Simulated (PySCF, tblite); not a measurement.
# C₅H₃FOS: geometry, infrared bands and NMR shifts

Wanted: the infrared bands and NMR shifts of C₅H₃FOS (`O=C(F)c1cccs1`), by calculation.

The runs use tblite 0.8.0 and PySCF 2.14.0, with density-fitted response routines of our own; the level of theory stands in each step. All values are computed, except where a source is named. Atoms are numbered from 0 throughout.

### 1 Starting geometry

11 atoms, charge 0, multiplicity 1; geometry from: force field or distance geometry start.

Bonds of the start (Å): O0–C1 1.27, C1–F2 1.35, C1–C3 1.48, C3–C4 1.37, C4–C5 1.35, C5–C6 1.37, C6–S7 1.64, S7–C3 1.70, C4–H8 1.11, C5–H9 1.10, C6–H10 1.10.

### 2 Relaxing the molecule with GFN2-xTB

Job settings and geometry (Å):

```
{"job": {"kind": "relax", "xc": "GFN2-xTB", "basis": "xTB"}, "charge": 0, "multiplicity": 1}
O      2.812800     1.202600     0.577100
C      2.162100     0.181700     0.199400
F      2.838800    -0.948100    -0.092800
C      0.689800     0.271900     0.122300
C     -0.132100    -0.764700    -0.243500
C     -1.451700    -0.484800    -0.260000
C     -1.784900     0.790900     0.114500
S     -0.370400     1.554000     0.462700
H      0.286900    -1.751400    -0.529900
H     -2.224800    -1.220500    -0.539500
H     -2.821000     1.170900     0.163700
```

On the command line:

```console
> OMP_NUM_THREADS=1 python probes_run.py task.json out
```

One launch serves the whole session: the jobs run in the order shown.

The log of the run:

```text
step      E/eV     max force
  0    -659.22754    5.563
  1    -659.67917    6.028
  2    -659.88304    2.063
  3    -659.95265    0.899
  4    -660.01987    0.720
  5    -660.07552    0.831
  6    -660.09669    0.413
  7    -660.10736    0.322
  8    -660.11431    0.312
  9    -660.11644    0.180
 10    -660.11741    0.085
 11    -660.11817    0.124
 12    -660.11882    0.106
 13    -660.11914    0.049
 14    -660.11928    0.030
 15    -660.11935    0.037
 16    -660.11940    0.025
 17    -660.11943    0.017
 18    -660.11945    0.021
 19    -660.11948    0.020
 20    -660.11951    0.019
 21    -660.11953    0.020
 22    -660.11956    0.016
 23    -660.11958    0.019
 24    -660.11961    0.017
 25    -660.11963    0.013
 26    -660.11964    0.009
```

Step by step:

| step | energy from step 0 (eV) | largest force (eV/Å) |
| --- | --- | --- |
| 0 | 0.0000 | 5.5635 |
| 1 | -0.4516 | 6.0284 |
| 2 | -0.6555 | 2.0633 |
| 3 | -0.7251 | 0.8993 |
| 4 | -0.7923 | 0.7201 |
| 5 | -0.8480 | 0.8313 |
| 6 | -0.8691 | 0.4129 |
| 7 | -0.8798 | 0.3217 |
| 8 | -0.8868 | 0.3125 |
| 9 | -0.8889 | 0.1802 |
| 10 | -0.8899 | 0.0851 |
| 11 | -0.8906 | 0.1243 |
| 12 | -0.8913 | 0.1060 |
| 13 | -0.8916 | 0.0485 |
| 14 | -0.8917 | 0.0303 |
| 15 | -0.8918 | 0.0366 |
| 16 | -0.8919 | 0.0255 |
| 17 | -0.8919 | 0.0169 |
| 18 | -0.8919 | 0.0205 |
| 19 | -0.8919 | 0.0204 |
| 20 | -0.8920 | 0.0193 |
| 21 | -0.8920 | 0.0195 |
| 22 | -0.8920 | 0.0161 |
| 23 | -0.8920 | 0.0189 |
| 24 | -0.8921 | 0.0170 |
| 25 | -0.8921 | 0.0127 |
| 26 | -0.8921 | 0.0094 |

Distances of close pairs at the start and the end, largest changes first:

| bond | before (Å) | after (Å) | change (Å) |
| --- | --- | --- | --- |
| O0–C1 | 1.268 | 1.185 | -0.083 |
| C6–S7 | 1.644 | 1.708 | +0.063 |
| C4–C5 | 1.349 | 1.400 | +0.051 |
| C1–C3 | 1.477 | 1.439 | -0.038 |
| C3–S7 | 1.698 | 1.734 | +0.036 |
| C4–H8 | 1.110 | 1.075 | -0.035 |
| C6–H10 | 1.105 | 1.073 | -0.032 |
| C5–H9 | 1.103 | 1.075 | -0.029 |

The end geometry stands in the next job.

### 3 Harmonic vibrations with GFN2-xTB

Job settings and geometry (Å):

```
{"job": {"kind": "ir", "xc": "GFN2-xTB", "basis": "xTB"}, "charge": 0, "multiplicity": 1}
O      2.788249     1.205799     0.572209
C      2.097604     0.301300     0.240517
F      2.679621    -0.898396    -0.092575
C      0.665837     0.226136     0.115139
C     -0.108108    -0.844286    -0.273891
C     -1.475405    -0.541362    -0.276240
C     -1.724401     0.745681     0.107872
S     -0.303468     1.616674     0.480842
H      0.307480    -1.798657    -0.542528
H     -2.244439    -1.240447    -0.549132
H     -2.677545     1.230229     0.191822
```

The log of the run:

```text
mode    cm-1     km/mol
  1      71.5      0.00
  2     148.8      1.97
  3     154.4      1.86
  4     351.5      6.32
  5     411.5      0.63
  6     455.2      0.17
  7     529.5      0.13
  8     606.4     10.77
  9     677.2     45.07
 10     714.9      3.17
 11     742.5     17.38
 12     758.9     19.72
 13     832.2      4.81
 14     859.7      0.16
 15     860.3     47.25
 16     910.1    240.98
 17    1071.8     40.89
 18    1079.2     23.01
 19    1178.3     33.43
 20    1196.6     76.94
 21    1356.2     22.18
 22    1419.1    129.08
 23    1522.2     45.63
 24    1822.6    578.66
 25    3137.7      2.79
 26    3146.1      3.49
 27    3162.1      0.99
```

Which atoms move in the most intense modes:

| cm⁻¹ | km/mol | atoms |
| --- | --- | --- |
| 677 | 45.1 | C1 70 %, C3 19 % |
| 860 | 47.2 | C6 56 %, S7 17 %, H10 12 % |
| 910 | 241.0 | C1 46 %, F2 25 %, C3 16 % |
| 1072 | 40.9 | H9 46 %, H10 22 %, H8 18 % |
| 1197 | 76.9 | H9 32 %, C3 18 %, C1 12 %, C4 11 % |
| 1419 | 129.1 | C5 43 %, C4 20 %, C6 18 %, C3 14 % |
| 1522 | 45.6 | C3 33 %, C4 29 %, C5 18 %, C6 14 % |
| 1823 | 578.7 | C1 62 %, O0 37 % |

### 4 Shielding tensors: PBE0/pcSseg-1

Settings changed since step 3:

```diff
@@ -1,2 +1,2 @@
-{"job": {"kind": "ir", "xc": "GFN2-xTB", "basis": "xTB"}, "charge": 0, "multiplicity": 1}
+{"job": {"kind": "nmr", "xc": "PBE0", "basis": "pcSseg-1"}, "charge": 0, "multiplicity": 1}
 O      2.788249     1.205799     0.572209
```

Method: GIAO PBE0/pcSseg-1 NMR shielding, non-relativistic, gas phase.

The log of the run:

```text
coarse grid: 11088 points
cycle   1  E = -764.7903206767  dE =  1.661e+00  |g| = 8.920e-01  |ddm| = 3.577e+00
cycle   2  E = -764.3699452555  dE =  4.204e-01  |g| = 1.752e+00  |ddm| = 1.929e+00
cycle   3  E = -764.9296018174  dE = -5.597e-01  |g| = 2.421e-01  |ddm| = 1.457e+00
cycle   4  E = -764.9391143351  dE = -9.513e-03  |g| = 8.820e-02  |ddm| = 2.795e-01
cycle   5  E = -764.9403933401  dE = -1.279e-03  |g| = 2.446e-02  |ddm| = 9.353e-02
cycle   6  E = -764.9405428703  dE = -1.495e-04  |g| = 8.622e-03  |ddm| = 3.416e-02
cycle   7  E = -764.9405603224  dE = -1.745e-05  |g| = 2.164e-03  |ddm| = 8.345e-03
cycle   8  E = -764.9405612373  dE = -9.149e-07  |g| = 9.437e-04  |ddm| = 2.538e-03
final grid: 106720 points
cycle   9  E = -765.0075186270  dE = -9.184e-06  |g| = 1.331e-02  |ddm| = 3.300e-02
cycle  10  E = -765.0074183703  dE =  1.003e-04  |g| = 2.530e-02  |ddm| = 3.254e-02
cycle  11  E = -765.0075552926  dE = -1.369e-04  |g| = 2.622e-03  |ddm| = 2.329e-02
cycle  12  E = -765.0075565418  dE = -1.249e-06  |g| = 3.223e-04  |ddm| = 2.150e-03
cycle  13  E = -765.0075565630  dE = -2.117e-08  |g| = 1.135e-04  |ddm| = 5.653e-04
cycle  14  E = -765.0075565650  dE = -1.970e-09  |g| = 6.804e-05  |ddm| = 1.786e-04
cycle  15  E = -765.0075565661  dE = -1.097e-09  |g| = 1.680e-05  |ddm| = 6.831e-05
cycle  16  E = -765.0075565661  dE = -6.889e-11  |g| = 4.198e-06  |ddm| = 2.014e-05
converged SCF energy = -765.0075565661

GIAO shielding tensors (ppm)
atom      isotropic    diamagn.    paramagn.     s11        s22        s33       span
  0 O      -86.615     399.667    -486.283   -309.553   -197.016    246.723    556.277
  1 C       26.980     243.868    -216.889    -81.961     47.041    115.859    197.820
  2 F      145.689     477.959    -332.270    -72.492    194.011    315.548    388.040
  3 C       49.042     266.536    -217.493    -12.438     46.735    112.829    125.267
  4 C       43.112     249.248    -206.136    -37.402     13.075    153.662    191.064
  5 C       54.412     252.942    -198.531    -23.997     35.927    151.305    175.302
  6 C       39.113     260.362    -221.248    -56.059     28.948    144.451    200.509
  7 S      245.290    1056.161    -810.871     88.324    229.650    417.897    329.573
  8 H       23.647      31.263      -7.615     20.422     23.481     27.039      6.617
  9 H       24.390      30.256      -5.865     21.225     24.763     27.183      5.957
 10 H       23.937      30.261      -6.324     21.283     23.722     26.807      5.524
```

It took 52 s on 1 thread, shared host.

The references, computed at this level on geometries of the same kind, shield at (ppm): 1H TMS 31.72, 13C TMS 186.9, 19F CFCl3 170.9, 17O H2O 336.1, 33S CS2 504. Their shielding less the atom's gives the shift. The references are single molecules in the gas phase, so shifts against H2O, NH3 or PH3 are not on the usual liquid scales.

| atoms | environment | σ (ppm) | δ (ppm) | δ scaled to CDCl3 |
| --- | --- | --- | --- | --- |
| C1 | carbonyl carbon | 27.0 | 159.9 | 154.2 |
| C6 | aromatic CH next to the ring sulfur | 39.1 | 147.8 | 137.9 |
| C4 | aromatic CH | 43.1 | 143.8 | 138.4 |
| C3 | substituted aromatic carbon next to the ring sulfur | 49.0 | 137.9 | 128.2 |
| C5 | aromatic CH | 54.4 | 132.5 | 127.4 |
| H8 | hydrogen on an aromatic CH | 23.65 | 8.07 | 7.71 |
| H10 | hydrogen on an aromatic CH next to the ring sulfur | 23.94 | 7.78 | 7.44 |
| H9 | hydrogen on an aromatic CH | 24.39 | 7.33 | 7.01 |
| O0 | carbonyl oxygen | -86.6 | 422.7 | – |
| F2 | fluorine bonded to C | 145.7 | 25.3 | – |
| S7 | aromatic ring sulfur | 245 | 258 | – |

The scaled column applies a straight-line fit of computed shieldings to shifts measured in CDCl3, with any fitted terms for Cl, Br or S neighbours, and one for carbons that bear F (root-mean-square error 0.16 ppm for H, 1.9 ppm for C).

The run also stored atomic charges by several schemes (e):

| atoms | Mulliken | IAO | Hirshfeld | ESP fit |
| --- | --- | --- | --- | --- |
| O0 | -0.35 | -0.40 | -0.24 | -0.44 |
| C1 | 0.70 | 0.60 | 0.21 | 0.72 |
| F2 | -0.28 | -0.30 | -0.10 | -0.27 |
| C3 | -0.57 | -0.24 | -0.06 | -0.23 |
| C4 | 0.06 | -0.13 | -0.04 | -0.04 |
| C5 | -0.04 | -0.18 | -0.06 | -0.24 |
| C6 | -0.25 | -0.29 | -0.06 | -0.19 |
| S7 | 0.38 | 0.40 | 0.15 | 0.11 |

Mayer bond orders: O0–C1 2.04, C1–F2 0.96, C1–C3 1.04, C3–C4 1.44, C4–C5 1.31, C5–C6 1.52, C6–S7 1.21, S7–C3 1.14.

Ring of atoms C3, C4, C5, C6, S7: NICS(0) -12.4, NICS(1) -11.4, NICS(1)zz -26.1 ppm.

### 5 What came out

| quantity | value |
| --- | --- |
| strongest single infrared mode (GFN2-xTB) | 1823 cm⁻¹, 579 km/mol |
| zero-point energy (GFN2-xTB) | 41.7 kcal/mol |
| 13C shifts against TMS (PBE0/pcSseg-1) | 159.9, 147.8, 143.8, 137.9, 132.5 ppm |
| 1H shifts against TMS (PBE0/pcSseg-1) | 8.07, 7.78, 7.33 ppm |
| 17O shifts against H2O (PBE0/pcSseg-1) | 422.7 ppm |
| 19F shifts against CFCl3 (PBE0/pcSseg-1) | 25.3 ppm |
| 33S shifts against CS2 (PBE0/pcSseg-1) | 258 ppm |

**Reading.** Over 26 steps the energy fell by 0.892 eV; of the bonded pairs, O0–C1 changed most, 1.268 to 1.185 Å. All 27 modes are real, so the xTB geometry is a minimum. The strongest single mode, at 1823 cm⁻¹, moves mainly C1 and O0. GFN2-xTB is a fitted tight-binding method: band positions and strengths are rough. Its intensities can rank the bands wrongly. At PBE0/pcSseg-1: The widest tensor belongs to O0: span 556 ppm, with a paramagnetic part of -486 ppm. NICS(1)zz of -26 ppm above the planar ring from C3 marks a diatropic (aromatic) ring current.
